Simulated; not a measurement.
# H12C24 in a box: levels of theory, part 2 of 2

Aim: for H12C24 in a box, compare levels of theory; the runs are relaxing the atoms and single point.

DFT PBE+D3(BJ), scalar-relativistic, plane waves, PAW, and further levels as typed in the inputs.

### Step 3. Single point: PBE

It takes the final geometry of step 2.

Contents of input.yaml:

```yaml
crystal:
  lattice:
    - [19.2676347107, 0.0, 0.0]
    - [0.0, 19.7808449866, 0.0]
    - [0.0, 0.0, 11.0]
  atoms:
    - { symbol: C, position: [0.5640695636, 0.5360284988, 0.5] }
    - { symbol: C, position: [0.5000041088, 0.5720563864, 0.5] }
    - { symbol: C, position: [0.4359392368, 0.5360275408, 0.5] }
    - { symbol: C, position: [0.4359398529, 0.4639710131, 0.5] }
    - { symbol: C, position: [0.5000052768, 0.4279431656, 0.5] }
    - { symbol: C, position: [0.5640701683, 0.4639719538, 0.5] }
    - { symbol: C, position: [0.6911601628, 0.5347445454, 0.5] }
    - { symbol: C, position: [0.6280589003, 0.5720147474, 0.5] }
    - { symbol: C, position: [0.6280600908, 0.4279865985, 0.5] }
    - { symbol: C, position: [0.6911607825, 0.465257693, 0.5] }
    - { symbol: C, position: [0.6264714966, 0.6438792112, 0.5] }
    - { symbol: C, position: [0.5646908973, 0.678622146, 0.5] }
    - { symbol: C, position: [0.5000034188, 0.6440279569, 0.5] }
    - { symbol: C, position: [0.4353153969, 0.6786210973, 0.5] }
    - { symbol: C, position: [0.3735353337, 0.6438771228, 0.5] }
    - { symbol: C, position: [0.3719492888, 0.5720127741, 0.5] }
    - { symbol: C, position: [0.3088485583, 0.5347414995, 0.5] }
    - { symbol: C, position: [0.3088492248, 0.4652547718, 0.5] }
    - { symbol: C, position: [0.3719505661, 0.427984582, 0.5] }
    - { symbol: C, position: [0.3735379144, 0.3561202088, 0.5] }
    - { symbol: C, position: [0.4353186026, 0.3213772768, 0.5] }
    - { symbol: C, position: [0.5000058416, 0.3559716017, 0.5] }
    - { symbol: C, position: [0.564693802, 0.3213782619, 0.5] }
    - { symbol: C, position: [0.6264738126, 0.3561220987, 0.5] }
    - { symbol: H, position: [0.7400959841, 0.5624975167, 0.5] }
    - { symbol: H, position: [0.7400970601, 0.4375053963, 0.5] }
    - { symbol: H, position: [0.6756142238, 0.6712829773, 0.5] }
    - { symbol: H, position: [0.5644838585, 0.7337788518, 0.5] }
    - { symbol: H, position: [0.4355214955, 0.7337777738, 0.5] }
    - { symbol: H, position: [0.3243920415, 0.6712800201, 0.5] }
    - { symbol: H, position: [0.2599122085, 0.562493533, 0.5] }
    - { symbol: H, position: [0.2599133457, 0.4375018561, 0.5] }
    - { symbol: H, position: [0.3243950936, 0.328716533, 0.5] }
    - { symbol: H, position: [0.4355260272, 0.2662206812, 0.5] }
    - { symbol: H, position: [0.5644875426, 0.2662217192, 0.5] }
    - { symbol: H, position: [0.6756169138, 0.3287189578, 0.5] }
scf:
  occupations: { method: fixed }
output:
  forces: true
hamiltonian:
  xc: pbe
kpoints:
  mp_grid: { grid: [1, 1, 1] }
```

Started as:

```
$ dft run input.yaml --threads 8 --pin off --max-ram 15360MiB --backend cpu --events-out ev --progress --plain --runs-dir out
```

What it wrote (excerpt; [...] marks lines left out):

```text
Warning: the atoms were moved onto the symmetric positions of the space group found under crystal.symmetry.tolerance 1.0e-5 (fractional; no operation is sought that the atoms, as they stand in a round, miss by more than twice it, and no atom is moved by as much as it), and the run uses [...]
Warning: RAYON_NUM_THREADS=8 ignored (pool sized by the plan → 8); use --threads N
[...]
Pseudopotentials: kind: paw
Pseudopotential: C, paw, valence charge 4, recommended cutoff 420 eV (normal), C.paw
Pseudopotential: H, paw, valence charge 1, recommended cutoff 420 eV (normal), H.paw
Functional definition: PBE
[...]
Crystal: 36 atoms, lattice volume = 4192.431 Å³
Basis set: ecut = 420 eV, 81867 PW (Γ), exchange–correlation on 270×270×150 points (8 copies of the dense FFT grid, shifted against one another)
Bands: 90, of which v1, the nominal top of the filled ones, is band 54 counted from 1 (53 counted from 0)
Symmetry: 8 space group operations
Space group: Pmmm (ITA 47), of the structure as read, at distance tolerance 1.6e-4 Å
k-points: 1
[...]
SCF iter   1: F=—  HF=-6213.373314 eV  |F-HF|=—  |Δ(HF+E_count)|=         —  Δρ=1.23e-3  dr2=2.29e-1  ethr=1.77e-3  ⟨swp⟩=4.0  Hψ=299  notcnv=0  defer=34
[...]
SCF iter   9: F=-6213.338334 eV  HF=-6213.338334 eV  |F-HF|=2.63e-8  |Δ(HF+E_count)|=   2.20e-8  Δρ=3.49e-7  dr2=8.34e-9  ethr=9.26e-11  ⟨swp⟩=5.0  Hψ=219  notcnv=0
[...]
SCF converged after 9 iterations
Free energy (F): -6213.338334 eV
[...]
E sigma→0 (E₀):  -6213.338334 eV
Fermi energy:    -4.632972 eV
[...]
--- Forces (eV/Å), atoms counted from 1 ---
  atom   1  C      0.00242240     0.00140149    -0.00000000
  atom   2  C      0.00000000     0.00271299     0.00000000
  atom   3  C     -0.00242240     0.00140149     0.00000000
  atom   4  C     -0.00242240    -0.00140149    -0.00000000
  atom   5  C      0.00000000    -0.00271299    -0.00000000
  atom   6  C      0.00242240    -0.00140149     0.00000000
  atom   7  C      0.00794814    -0.00246540    -0.00000000
  atom   8  C      0.00283975     0.00167504    -0.00000000
[...]
```

It took 4.2 s on 8 threads of Arm Neoverse V2, shared host; peak memory 2.1 GiB.

### Step 4. Single point: LDA

It takes the final geometry of step 2.

Changes to input.yaml since step 3:

```diff
@@ -47,3 +47,3 @@
 hamiltonian:
-  xc: pbe
+  xc: lda
 kpoints:
```

Started as:

```
$ dft run input.yaml --threads 8 --pin off --max-ram 15360MiB --backend cpu --events-out ev --progress --plain --runs-dir out
```

What it wrote (excerpt; [...] marks lines left out):

```text
Warning: the atoms were moved onto the symmetric positions of the space group found under crystal.symmetry.tolerance 1.0e-5 (fractional; no operation is sought that the atoms, as they stand in a round, miss by more than twice it, and no atom is moved by as much as it), and the run uses [...]
Warning: RAYON_NUM_THREADS=8 ignored (pool sized by the plan → 8); use --threads N
[...]
[... 3 set-up lines as earlier in the session ...]
Functional definition: SPW92
[...]
Crystal: 36 atoms, lattice volume = 4192.431 Å³
Basis set: ecut = 420 eV, 81867 PW (Γ)
Bands: 90, of which v1, the nominal top of the filled ones, is band 54 counted from 1 (53 counted from 0)
[... 2 set-up lines as earlier in the session ...]
k-points: 1
[...]
SCF iter   1: F=—  HF=-6016.487461 eV  |F-HF|=—  |Δ(HF+E_count)|=         —  Δρ=2.30e-3  dr2=3.57e-1  ethr=1.77e-3  ⟨swp⟩=4.0  Hψ=299  notcnv=0  defer=34
[...]
SCF iter   9: F=-6016.419638 eV  HF=-6016.419638 eV  |F-HF|=2.35e-8  |Δ(HF+E_count)|=   5.79e-8  Δρ=3.92e-7  dr2=3.87e-9  ethr=9.26e-11  ⟨swp⟩=3.0  Hψ=250  notcnv=0
[...]
SCF converged after 9 iterations
Free energy (F): -6016.419638 eV
[...]
E sigma→0 (E₀):  -6016.419638 eV
Fermi energy:    -4.852676 eV
[...]
--- Forces (eV/Å), atoms counted from 1 ---
  atom   1  C     -0.00417621    -0.00230533     0.00000000
  atom   2  C      0.00000000    -0.00424721     0.00000000
  atom   3  C      0.00417621    -0.00230533    -0.00000000
  atom   4  C      0.00417621     0.00230533     0.00000000
  atom   5  C      0.00000000     0.00424721    -0.00000000
  atom   6  C     -0.00417621     0.00230533    -0.00000000
  atom   7  C     -0.54490402    -0.28924085    -0.00000000
  atom   8  C     -0.05795052    -0.03305482    -0.00000000
[...]
```

Run time: 3.5 s. Hardware: 8 threads of Arm Neoverse V2, shared host; peak memory 1.8 GiB.

### Step 5. Single point: PBE+D4

It takes the final geometry of step 2.

Changes to input.yaml since step 4:

```diff
@@ -47,3 +47,4 @@
 hamiltonian:
-  xc: lda
+  xc: pbe
+  dispersion: d4
 kpoints:
```

Started as:

```
$ dft run input.yaml --threads 8 --pin off --max-ram 15360MiB --backend cpu --events-out ev --progress --plain --runs-dir out
```

What it wrote (excerpt; [...] marks lines left out):

```text
[...]
SCF converged after 9 iterations
Free energy (F): -6215.153110 eV
[...]
E sigma→0 (E₀):  -6215.153110 eV
Fermi energy:    -4.632972 eV
[...]
--- Forces (eV/Å), atoms counted from 1 ---
  atom   1  C     -0.01387286    -0.00798959    -0.00000000
  atom   2  C      0.00000000    -0.01610061     0.00000000
  atom   3  C      0.01387286    -0.00798959     0.00000000
  atom   4  C      0.01387286     0.00798959    -0.00000000
  atom   5  C      0.00000000     0.01610061    -0.00000000
  atom   6  C     -0.01387286     0.00798959     0.00000000
  atom   7  C     -0.02526329    -0.00676964    -0.00000000
  atom   8  C     -0.02289685    -0.01323584    -0.00000000
[...]
```

It took 4 s on 8 threads of Arm Neoverse V2, shared host; peak memory 2.1 GiB.

### Step 6. Single point: r2SCAN

It takes the final geometry of step 2.

Changes to input.yaml since step 5:

```diff
@@ -47,4 +47,3 @@
 hamiltonian:
-  xc: pbe
-  dispersion: d4
+  xc: r2scan
 kpoints:
```

Started as:

```
$ dft run input.yaml --threads 8 --pin off --max-ram 15360MiB --backend cpu --events-out ev --progress --plain --runs-dir out
```

What it wrote (excerpt; [...] marks lines left out):

```text
Warning: the atoms were moved onto the symmetric positions of the space group found under crystal.symmetry.tolerance 1.0e-5 (fractional; no operation is sought that the atoms, as they stand in a round, miss by more than twice it, and no atom is moved by as much as it), and the run uses [...]
Warning: RAYON_NUM_THREADS=8 ignored (pool sized by the plan → 8); use --threads N
[...]
[... 1 set-up line as earlier in the session ...]
Pseudopotential: C, paw, valence charge 4, recommended cutoff 500 eV (meta_gga), C.paw
Pseudopotential: H, paw, valence charge 1, recommended cutoff 500 eV (meta_gga), H.paw
Functional definition: r2SCAN
[...]
Crystal: 36 atoms, lattice volume = 4192.431 Å³
Basis set: ecut = 500 eV, 106483 PW (Γ), exchange–correlation on 576×600×324 points (64 copies of the dense FFT grid, shifted against one another)
Bands: 90, of which v1, the nominal top of the filled ones, is band 54 counted from 1 (53 counted from 0)
[... 2 set-up lines as earlier in the session ...]
k-points: 1
[...]
SCF iter   1: F=—  HF=-6230.751969 eV  |F-HF|=—  |Δ(HF+E_count)|=         —  Δρ=1.95e-3  dr2=2.01e-1  dr2_τ=4.89e0  ethr=1.77e-3  ⟨swp⟩=5.0  Hψ=309  notcnv=0  defer=34
[...]
SCF iter   9: F=-6230.877341 eV  HF=-6230.877341 eV  |F-HF|=2.71e-8  |Δ(HF+E_count)|=   9.74e-8  Δρ=8.27e-7  dr2=6.55e-8  dr2_τ=2.63e-9  ethr=9.26e-11  ⟨swp⟩=5.0  Hψ=266  notcnv=0
[...]
SCF converged after 9 iterations
Free energy (F): -6230.877341 eV
[...]
E sigma→0 (E₀):  -6230.877341 eV
Fermi energy:    -4.723438 eV
[...]
--- Forces (eV/Å), atoms counted from 1 ---
  atom   1  C      0.01335096     0.00776652    -0.00000000
  atom   2  C      0.00000000     0.01527645     0.00000000
  atom   3  C     -0.01335096     0.00776652     0.00000000
  atom   4  C     -0.01335096    -0.00776652    -0.00000000
  atom   5  C      0.00000000    -0.01527645    -0.00000000
  atom   6  C      0.01335096    -0.00776652     0.00000000
  atom   7  C      0.00513372    -0.07581164     0.00000000
  atom   8  C     -0.04916998    -0.02838824    -0.00000000
[...]
```

It took 17 s on 8 threads of Arm Neoverse V2, shared host; peak memory 8.9 GiB.

### Step 7. Single point: r2SCAN+rVV10

It takes the final geometry of step 2.

Changes to input.yaml since step 6:

```diff
@@ -48,2 +48,3 @@
   xc: r2scan
+  dispersion: rvv10
 kpoints:
```

Started as:

```
$ dft run input.yaml --threads 8 --pin off --max-ram 15360MiB --backend cpu --events-out ev --progress --plain --runs-dir out
```

What it wrote (excerpt; [...] marks lines left out):

```text
[...]
SCF converged after 10 iterations
Free energy (F): -6224.908058 eV
[...]
E sigma→0 (E₀):  -6224.908058 eV
Fermi energy:    -4.705015 eV
[...]
--- Forces (eV/Å), atoms counted from 1 ---
  atom   1  C      0.01074878     0.00628083     0.00000000
  atom   2  C     -0.00000000     0.01232838     0.00000000
  atom   3  C     -0.01074878     0.00628083    -0.00000000
  atom   4  C     -0.01074878    -0.00628083     0.00000000
  atom   5  C      0.00000000    -0.01232838     0.00000000
  atom   6  C      0.01074878    -0.00628083    -0.00000000
  atom   7  C     -0.00751474    -0.07521691     0.00000000
  atom   8  C     -0.05625824    -0.03249923     0.00000000
[...]
```

Run time: 56 s. Hardware: 8 threads of Arm Neoverse V2, shared host; peak memory 12 GiB.

### Step 8. Single point: custom functional+rVV10

It takes the final geometry of step 2.

Changes to input.yaml since step 7:

```diff
@@ -47,3 +47,3 @@
 hamiltonian:
-  xc: r2scan
+  xc: { exchange: rpw86, correlation: pbe }
   dispersion: rvv10
```

Started as:

```
$ dft run input.yaml --threads 8 --pin off --max-ram 15360MiB --backend cpu --events-out ev --progress --plain --runs-dir out
```

What it wrote (excerpt; [...] marks lines left out):

```text
[...]
SCF converged after 9 iterations
Free energy (F): -6288.209062 eV
[...]
E sigma→0 (E₀):  -6288.209062 eV
Fermi energy:    -4.650945 eV
[...]
--- Forces (eV/Å), atoms counted from 1 ---
  atom   1  C     -0.00068720    -0.00036140     0.00000000
  atom   2  C     -0.00000000    -0.00074160    -0.00000000
  atom   3  C      0.00068720    -0.00036140    -0.00000000
  atom   4  C      0.00068720     0.00036140     0.00000000
  atom   5  C      0.00000000     0.00074160     0.00000000
  atom   6  C     -0.00068720     0.00036140    -0.00000000
  atom   7  C      0.13527849     0.05382024     0.00000000
  atom   8  C      0.01913176     0.01110627    -0.00000000
[...]
```

Run time: 15 s. Hardware: 8 threads of Arm Neoverse V2, shared host; peak memory 3.4 GiB.

### Step 9. The runs side by side

The summary covers parts 1 to 2.

| step | level | energy (eV) | gap on the mesh (eV) | time |
| --- | --- | --- | --- | --- |
| 2 | PBE+D3(BJ) | -6215.002 | 2.87 | 21 s |
| 3 | PBE | -6213.338 | n/a | 4.2 s |
| 4 | LDA | -6016.420 | n/a | 3.5 s |
| 5 | PBE+D4 | -6215.153 | n/a | 4 s |
| 6 | r2SCAN | -6230.877 | n/a | 17 s |
| 7 | r2SCAN+rVV10 | -6224.908 | n/a | 56 s |
| 8 | custom functional+rVV10 | -6288.209 | n/a | 15 s |

Totals of different systems or levels have different zeros; only balanced differences at one level mean anything.

The rows set the runs side by side; convergence of the settings was not tested in this session.
